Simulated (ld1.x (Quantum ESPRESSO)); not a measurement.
**Pseudopotential generation for K: PAW, PBEsol**

Do these settings give a usable potential? It is generated, then checked for transferability, scattering, ghosts and hardness.

Method: ld1.x (Quantum ESPRESSO) 7.5, PBEsol, scalar-relativistic.

## Step 1: The design

The settings as typed:

- element: potassium (K, Z = 19)
- type: PAW
- frozen core: [Ne]
- valence charge: 9
- reference configuration: 3s2 3p6 4s1 4p0
- partial waves: 3s (bound): rcut 2.00, rcutus 2.70 bohr; 4s (bound): rcut 2.00, rcutus 2.70 bohr; 3p (bound): rcut 2.35, rcutus 2.55 bohr; 4p (bound, empty): rcut 2.35, rcutus 2.55 bohr; 3d channel at 0.4 Ry: rcut 1.80, rcutus 2.45 bohr; 3d channel at 1.8 Ry: rcut 1.80, rcutus 2.45 bohr
- local potential: all-electron potential smoothed inside 2.50 bohr (lloc = -1)
- core correction: not asked for
- augmentation charge: BESSEL, radius 1.95 bohr

The nodes and maxima of the atom's own shells, from an earlier all-electron run, set the scale for the radii.

All-electron outer shells of the reference configuration (PBEsol, scalar-relativistic, ld1.x):

```tsv
shell	level (eV)	outermost node (bohr)	outermost maximum (bohr)
2s	-352.86	0.11	0.32
2p	-279.90	–	0.26
3s	-35.27	0.48	1.08
3p	-18.80	0.45	1.15
4s	-2.30	1.59	4.23
4p	-0.79	1.88	5.71
```

## Step 2: Generating the potential

The input, K.in:

```
 &input
   title='K', zed=19., rel=1, dft='PBESOL', iswitch=3,
   config='[Ar] 3d-2 4s1 4p0',
   nld=3, rlderiv=2.95, eminld=-5.0, emaxld=5.0, deld=0.02
 /
 &inputp
   pseudotype=3, lpaw=.true., tm=.true., lloc=-1, rcloc=2.50,
   nlcc=.false.,
   which_augfun='BESSEL', rmatch_augfun=1.95,
   file_pseudopw='K.UPF', file_wfcaegen='ae.wfc', file_wfcncgen='nc.wfc', file_beta='beta', file_chi='chi', file_wfcusgen='us.wfc'
 /
6
3S  1  0   2.00   0.00  2.00  2.70  0.0
4S  2  0   1.00   0.00  2.00  2.70  0.0
3P  2  1   6.00   0.00  2.35  2.55  0.0
4P  3  1   0.00   0.00  2.35  2.55  0.0
3D  3  2  -2.00   0.40  1.80  2.45  0.0
3D  3  2  -2.00   1.80  1.80  2.45  0.0
 &test
   configts(1)='3s2 3p6 4s1 4p0'
 /
```

On the command line:

```
$ ld1.x < K.in > K.out
```

What the program wrote to K.out (without the banner and most projector matrices):

```text
     Program LD1 v.7.5
     --------------------------- All-electron run ----------------------------

     K
     scalar relativistic calculation

     atomic number is 19.00
     dft =PBESOL   lsd =0 sic =0 latt =0  beta=0.20 tr2=1.0E-14
     Exchange-correlation= PBESOL
                           (   1   4  10   8   0   0   0)
     mesh =1165 r(mesh) = 100.03909 a.u. xmin = -7.00 dx = 0.01250
     1 Ry =  13.60569312 eV, c = 137.03599908

     n l     nl                  e(Ry)          e(Ha)          e(eV)
     1 0     1S 1( 2.00)      -258.5105      -129.2553     -3517.2149
     2 0     2S 1( 2.00)       -25.9349       -12.9675      -352.8625
     2 1     2P 1( 6.00)       -20.5724       -10.2862      -279.9020
     3 0     3S 1( 2.00)        -2.5921        -1.2960       -35.2669
     3 1     3P 1( 6.00)        -1.3816        -0.6908       -18.7971
     4 0     4S 1( 1.00)        -0.1691        -0.0846        -2.3011
     4 1     4P 1( 0.00)        -0.0584        -0.0292        -0.7947

     final scf error:  5.7E-15 reached in  26 iterations

     Etot =   -1202.570258 Ry,    -601.285129 Ha,  -16361.801890 eV

     Ekin =    1209.590518 Ry,     604.795259 Ha,   16457.317391 eV
     Encl =   -2863.646898 Ry,   -1431.823449 Ha,  -38961.900909 eV
     Eh   =     516.546269 Ry,     258.273135 Ha,    7027.970025 eV
     Exc  =     -65.060147 Ry,     -32.530074 Ha,    -885.188397 eV

     normalization and overlap integrals

     s(1S/1S) =  1.000000  <r> =   0.0811  <r2> =    0.0089  r(max) =   0.0533
     s(2S/2S) =  1.000000  <r> =   0.3881  <r2> =    0.1786  r(max) =   0.3184
     s(2P/2P) =  1.000000  <r> =   0.3508  <r2> =    0.1527  r(max) =   0.2640
     s(3S/3S) =  1.000000  <r> =   1.2696  <r2> =    1.8680  r(max) =   1.0839
     s(3P/3P) =  1.000000  <r> =   1.4351  <r2> =    2.4512  r(max) =   1.1538
     s(4S/4S) =  1.000000  <r> =   5.0250  <r2> =   29.1577  r(max) =   4.2336
     s(4P/4P) =  1.000000  <r> =   7.0721  <r2> =   58.2879  r(max) =   5.7148

     ------------------------ End of All-electron run ------------------------

     --------------------- Generating PAW atomic setup --------------------

      Generating local potential from pseudized AE potential:
      Matching radius rcloc =   2.5000

      Local pseudo, rcloc= 2.473 Estimated cut-off energy=     4.06 Ry

      Computing core charge for PAW:

       r > 0.66 : true rho core
       r < 0.66 : rho core = a sin(br)/r    a=  12.39  b=   4.08

      Integrated core pseudo-charge :   2.59
      Wfc-us  3S rcutus= 2.733  Estimated cut-off energy=     7.63 Ry
      Wfc-us  4S rcutus= 2.733  Estimated cut-off energy=    15.75 Ry
      Wfc-us  3P rcutus= 2.536  Estimated cut-off energy=    13.16 Ry
      Wfc-us  4P rcutus= 2.536  Estimated cut-off energy=    24.82 Ry
      Wfc-us  3D rcutus= 2.473  Estimated cut-off energy=    19.29 Ry
      Wfc-us  3D rcutus= 2.473  Estimated cut-off energy=    34.69 Ry

     Required augmentation: BESSEL   radius:    1.950000
     Suggested rho cutoff for augmentation:  26.10 Ry

     Estimated PAW energy = -111.294855 Ryd

     The PAW screened D coefficients
    -1.27819     0.59446     0.00000     0.00000     0.00000     0.00000
     0.59446     0.26983     0.00000     0.00000     0.00000     0.00000
     0.00000     0.00000    -1.16700    -0.11484     0.00000     0.00000
     0.00000     0.00000    -0.11484    -0.12830     0.00000     0.00000
     0.00000     0.00000     0.00000     0.00000    -0.12413    -0.25542
     0.00000     0.00000     0.00000     0.00000    -0.25542    -1.78179

     The PAW descreened D coefficients (US)
     0.66736    -0.28604     0.00000     0.00000     0.00000     0.00000
    -0.28604    -0.61285     0.00000     0.00000     0.00000     0.00000
     0.00000     0.00000     0.68851    -0.30974     0.00000     0.00000
     0.00000     0.00000    -0.30974    -0.31494     0.00000     0.00000
     0.00000     0.00000     0.00000     0.00000     0.28580    -0.23632
     0.00000     0.00000     0.00000     0.00000    -0.23632    -2.60317

     ------------------- End of pseudopotential generation -------------------

     [... the all-electron block is printed once more ...]


     Computing logarithmic derivative in   2.96486
     Computing logarithmic derivative in   2.96486
     Computing the partial wave expansion
     R is outside the sphere for l=    0 j= 0.00
     R is outside the sphere for l=    0 j= 0.00
     R is outside the sphere for l=    1 j= 0.00
     R is outside the sphere for l=    1 j= 0.00
     R is outside the sphere for l=    2 j= 0.00
     R is outside the sphere for l=    2 j= 0.00

     ---------------------- Testing the pseudopotential ----------------------

     K
     scalar relativistic calculation

     atomic number is 19.00   valence charge is  9.00
     dft = SLA  PW   PSX  PSC   lsd =0 sic =0 latt =0  beta=0.20 tr2=1.0E-14
     mesh =1165 r(mesh) = 100.03909 xmin = -7.00 dx = 0.01250

     n l     nl             e AE (Ry)        e PS (Ry)    De AE-PS (Ry)
     1 0     3S   1( 2.00)       -2.59207       -2.59208        0.00000
     2 1     3P   1( 6.00)       -1.38156       -1.38156        0.00000
     2 0     4S   1( 1.00)       -0.16913       -0.16913        0.00000
     3 1     4P   1( 0.00)       -0.05841       -0.05841       -0.00000

     eps = 7.0E-15  iter =  7

     Etot =   -1202.570258 Ry,    -601.285129 Ha,  -16361.801890 eV
     Etotps =  -111.294854 Ry,     -55.647427 Ha,   -1514.243636 eV

     Ekin =      69.900304 Ry,      34.950152 Ha,     951.042084 eV
     Encl =    -161.690086 Ry,     -80.845043 Ha,   -2199.905685 eV
     Ehrt =      45.555076 Ry,      22.777538 Ha,     619.808387 eV
     Ecxc =     -65.060149 Ry,     -32.530074 Ha,    -885.188421 eV

     ---------------------- End of pseudopotential test ----------------------
```

Wall time 1.6 s (1 thread of Neoverse-V2, shared host). This counts the later configuration tests of the new file too.

Partial waves on a coarse radial grid (AE all-electron, PS pseudo):

| r (bohr) | 4s AE | 4s PS |
| --- | --- | --- |
| 0.135 | -0.0357 | 0.1656 |
| 0.270 | -0.1107 | 0.3185 |
| 0.405 | -0.0485 | 0.4472 |
| 0.540 | 0.0517 | 0.5427 |
| 0.675 | 0.1337 | 0.5994 |
| 0.810 | 0.1806 | 0.6151 |
| 0.945 | 0.1927 | 0.5918 |
| 1.080 | 0.1770 | 0.5343 |
| 1.215 | 0.1421 | 0.4503 |
| 1.350 | 0.0950 | 0.3486 |
| 1.485 | 0.0416 | 0.2386 |
| 1.620 | -0.0141 | 0.1288 |
| 1.755 | -0.0693 | 0.0262 |
| 1.890 | -0.1221 | -0.0646 |
| 2.025 | -0.1715 | -0.1412 |
| 2.160 | -0.2168 | -0.2036 |
| 2.295 | -0.2577 | -0.2535 |
| 2.430 | -0.2943 | -0.2935 |
| 2.565 | -0.3266 | -0.3266 |
| 2.700 | -0.3550 | -0.3550 |
| 2.835 | -0.3796 | -0.3796 |
| 2.970 | -0.4007 | -0.4007 |
| 3.105 | -0.4187 | -0.4187 |
| 3.240 | -0.4338 | -0.4338 |
| 3.375 | -0.4464 | -0.4464 |
| 3.510 | -0.4567 | -0.4567 |

## Step 3: Transferability test

The input, K.test.in:

```
 &input
   title='K', zed=19., rel=1, dft='PBESOL', iswitch=2,
   config='[Ar] 3d-2 4s1 4p0'
 /
 &test
   file_pseudo='K.UPF', nconf=6,
   configts(1)='3s2 3p6 4s1 4p0',
   configts(2)='3s2 3p6 4s0 4p0',
   configts(3)='3s2 3p6 4s0.5 4p0',
   configts(4)='3s2 3p6 4s0 4p1',
   configts(5)='3s1 3p6 4s1 4p0',
   configts(6)='3s2 3p5 4s1 4p0'
 /
```

On the command line:

```
$ ld1.x < K.test.in > K.test.out
```

K.test.out, the pseudopotential blocks:

```text
     ---------------------- Testing the pseudopotential ----------------------

     K
     scalar relativistic calculation

     atomic number is 19.00   valence charge is  9.00
     dft =SLA  PW   PSX  PSC   lsd =0 sic =0 latt =0  beta=0.20 tr2=1.0E-14
     mesh =1165 r(mesh) = 100.03909 xmin = -7.00 dx = 0.01250

     n l     nl             e AE (Ry)        e PS (Ry)    De AE-PS (Ry)
     1 0     3S   1( 2.00)       -2.59207       -2.59208        0.00000
     2 1     3P   1( 6.00)       -1.38156       -1.38156        0.00000
     2 0     4S   1( 1.00)       -0.16913       -0.16913        0.00000
     3 1     4P   1( 0.00)       -0.05841       -0.05841       -0.00000

     eps = 6.1E-15  iter =  7

     Etot =   -1202.570258 Ry,    -601.285129 Ha,  -16361.801890 eV
     Etotps =  -111.294855 Ry,     -55.647428 Ha,   -1514.243646 eV

     Ekin =      69.900303 Ry,      34.950152 Ha,     951.042075 eV
     Encl =    -161.690086 Ry,     -80.845043 Ha,   -2199.905687 eV
     Ehrt =      45.555076 Ry,      22.777538 Ha,     619.808388 eV
     Ecxc =     -65.060149 Ry,     -32.530074 Ha,    -885.188422 eV

     ---------------------- End of pseudopotential test ----------------------

     ---------------------- Testing the pseudopotential ----------------------

     K
     [...]
     n l     nl             e AE (Ry)        e PS (Ry)    De AE-PS (Ry)
     1 0     3S   1( 2.00)       -3.03828       -3.03746       -0.00082
     2 1     3P   1( 6.00)       -1.82492       -1.82417       -0.00075
     2 0     4S   1( 0.00)       -0.44603       -0.45071        0.00468
     3 1     4P   1( 0.00)       -0.26939       -0.26948        0.00009

     eps = 6.5E-15  iter =  9

     Etot =   -1202.260299 Ry,    -601.130150 Ha,  -16357.584684 eV
     Etotps =  -110.984788 Ry,     -55.492394 Ha,   -1510.024969 eV
     dEtot_ae =       0.309959 Ry
     dEtot_ps =       0.310067 Ry,   Delta E=      -0.000108 Ry

     [...]
     ---------------------- End of pseudopotential test ----------------------

     ---------------------- Testing the pseudopotential ----------------------

     K
     [...]
     n l     nl             e AE (Ry)        e PS (Ry)    De AE-PS (Ry)
     1 0     3S   1( 2.00)       -2.79864       -2.79257       -0.00608  !
     2 1     3P   1( 6.00)       -1.58723       -1.58201       -0.00522  !
     2 0     4S   1( 0.50)       -0.30858       -0.30774       -0.00084
     3 1     4P   1( 0.00)       -0.17176       -0.17105       -0.00071

     eps = 3.9E-15  iter = 21

     Etot =   -1202.451145 Ry,    -601.225572 Ha,  -16360.181272 eV
     Etotps =  -111.176040 Ry,     -55.588020 Ha,   -1512.627087 eV
     dEtot_ae =       0.119113 Ry
     dEtot_ps =       0.118815 Ry,   Delta E=       0.000298 Ry

     [...]
     ---------------------- End of pseudopotential test ----------------------

     ---------------------- Testing the pseudopotential ----------------------

     K
     [...]
     n l     nl             e AE (Ry)        e PS (Ry)    De AE-PS (Ry)
     1 0     3S   1( 2.00)       -2.70245       -2.70140       -0.00104
     2 1     3P   1( 6.00)       -1.49023       -1.48930       -0.00093
     2 0     4S   1( 0.00)       -0.21396       -0.21515        0.00120
     3 1     4P   1( 1.00)       -0.10042       -0.10041       -0.00001

     eps = 9.8E-15  iter = 13

     Etot =   -1202.458727 Ry,    -601.229363 Ha,  -16360.284430 eV
     Etotps =  -111.183211 Ry,     -55.591605 Ha,   -1512.724644 eV
     dEtot_ae =       0.111531 Ry
     dEtot_ps =       0.111645 Ry,   Delta E=      -0.000113 Ry

     [...]
     ---------------------- End of pseudopotential test ----------------------
```

2 tests gave no usable energy difference (3s1 3p6 4s1 4p0; 3s2 3p5 4s1 4p0); the test run stopped with "negative rho".

Energies count from the reference configuration 3s2 3p6 4s1 4p0; the error is all-electron less pseudo. The frozen-core shift comes from a second all-electron run, not shown, with the core orbitals held at their reference shape; it is that run's ΔE less the relaxed one.

| valence configuration | charge | ΔE all-electron (eV) | error AE − PS (meV) | frozen-core shift (meV) |
| --- | --- | --- | --- | --- |
| 3s2 3p6 4s0 4p0 | +1 | 4.217 | -1.5 | 0.0 |
| 3s2 3p6 4s0.5 4p0 | +0.5 | 1.621 | +4.1 | 0.0 |
| 3s2 3p6 4s0 4p1 | 0 | 1.517 | -1.5 | 0.0 |

## Step 4: Does it scatter like the atom?

Taken from the files of the generation run. The phase is arctan(r·u′/u) with u = r·R, unwrapped, with energies in Ry. A pole is an energy at which the radial function vanishes at the test radius. The pseudo phase is shifted by a multiple of π to meet the all-electron one at the reference energy. Levels narrower than the energy grid can be missing from the poles. Left out: s, where the overlap operator is not positive , so their phases aren't trusted. The last column is the largest difference on the grid between −1 and +1 Ry.

| channel | radius (bohr) | reference (Ry) | poles AE | poles PS | window around the reference with phases within 0.05 rad (Ry) | largest difference near zero (rad) |
| --- | --- | --- | --- | --- | --- | --- |
| p | 2.96 | -0.06 | -1.27, 3.24 | -1.27, 2.77 | below 0.9 | 0.052 |
| d | 2.96 | 0.40 | 0.66, 4.32 | 0.66, 4.33 | the whole range | 0.000 |

Phases (rad) along the scan:

| E (Ry) | p AE | p PS | d AE | d PS |
| --- | --- | --- | --- | --- |
| -5.00 | 1.413 | 1.413 | 1.422 | 1.422 |
| -4.48 | 1.403 | 1.403 | 1.414 | 1.414 |
| -3.96 | 1.390 | 1.390 | 1.404 | 1.404 |
| -3.44 | 1.374 | 1.374 | 1.393 | 1.392 |
| -2.92 | 1.352 | 1.351 | 1.378 | 1.378 |
| -2.40 | 1.315 | 1.314 | 1.359 | 1.359 |
| -1.88 | 1.224 | 1.223 | 1.332 | 1.332 |
| -1.36 | -1.359 | -1.359 | 1.292 | 1.292 |
| -0.84 | -1.788 | -1.788 | 1.219 | 1.219 |
| -0.32 | -1.907 | -1.907 | 1.019 | 1.018 |
| 0.20 | -2.095 | -2.095 | -0.670 | -0.670 |
| 0.72 | -2.660 | -2.678 | -1.609 | -1.609 |
| 1.24 | -3.928 | -3.985 | -1.840 | -1.840 |
| 1.76 | -4.414 | -4.456 | -2.215 | -2.215 |
| 2.28 | -4.578 | -4.621 | -3.628 | -3.628 |
| 2.80 | -4.663 | -4.717 | -4.377 | -4.377 |
| 3.32 | -4.720 | -4.801 | -4.567 | -4.567 |
| 3.84 | -4.768 | -4.914 | -4.657 | -4.656 |
| 4.36 | -4.817 | -5.196 | -4.716 | -4.715 |
| 4.88 | -4.881 | -6.640 | -4.767 | -4.764 |

## Step 5: Plane-wave convergence, by spherical Bessel functions

A separate test, outside the generator: the pseudo-atom's Hamiltonian at the reference potential is diagonalised in spherical Bessel functions j_l(qr) that vanish at 20 bohr, with q² up to the cutoff.

No cutoffs are read. The overlap operator is not positive in s (lowest eigenvalue -1.865), so the test is not defined there. The ghost test is not conclusive.

## Step 6: Summary of results

| quantity | value |
| --- | --- |
| cutoffs | not determined |
| bound ghosts | not determined |
| largest test error (AE − PS) | +4.1 meV, for 3s2 3p6 4s0.5 4p0 (2 tests unsolved) |
| largest phase difference near zero energy, channels read | 0.052 rad |
| lowest eigenvalue of the overlap (Bessel basis) | -1.865 (s) |

What this shows: The overlap operator is not positive definite in s, so a plane-wave run would break down once the basis is large enough. By total energies transferability is very good where solved: the largest error is 4.1 meV on 1.6 eV, for 3s2 3p6 4s0.5 4p0. The test run broke off, so later configurations gave nothing; the verdict rests on few tests. No cutoffs are read. Ghosts could not be judged. Of the channels read, p scatters worst near zero energy, by up to 0.05 rad. These are tests on the free atom; a crystal test is still owed.
